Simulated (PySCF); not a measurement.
**IrN₂⁺: relaxation and vibrations of the singlet**

The runs use PySCF 2.14.0; PBE0, basis Ir def2-TZVP with ECP60, N def2-TZVP, scalar-relativistic core potentials, no spin–orbit coupling, density fitting.

## 1. The system as given

3 atoms, charge 1, spin multiplicity 1.

Bond lengths: Ir1–N2 1.969 Å, Ir1–N3 1.969 Å, N2–N3 1.200 Å. Angles: N2–Ir1–N3 35.5°, Ir1–N2–N3 72.3°, Ir1–N3–N2 72.3°.

Z-matrix (Å, degrees; charge 1 multiplicity 1):
```
Ir
N  1 1.9686
N  2 1.2000 1 72.25
```

## 2. Finding the electronic state

One driver script runs all steps and calls PySCF; scf.py shows how it sets up the SCF of each step. The optimiser is the driver's own. After this first run the driver tries any further starts and a stability analysis.

The input, scf.py:

```python
from pyscf import gto, scf, dft
mol = gto.M(atom='''
Ir     0.000000     0.000000     0.000000
N      0.600000     0.000000     1.874936
N     -0.600000     0.000000     1.874936''',
    basis={'Ir': 'def2-TZVP', 'N': 'def2-TZVP'},
    ecp={'Ir': 'def2-TZVP'},
    charge=1, spin=0)
mf = dft.RKS(mol, xc='PBE0')
mf.grids.atom_grid = (50, 194)
aux = {'Ir': 'def2-universal-JKFIT', 'N': 'def2-universal-JKFIT'}
mf = mf.density_fit(auxbasis=aux)
mf.conv_tol = 1e-08
mf.diis_space = 10
mf.max_cycle = 60
mf.init_guess = 'minao'
mf.verbose = 4
mf.kernel()
```

Started as:

```
> OMP_NUM_THREADS=2 python axn.py task.json out
```

**Question.** How long does this step take on 2 threads of Intel Xeon Platinum 8488C (Sapphire Rapids), shared host?

About 10 s, with a peak of 0.38 GiB.
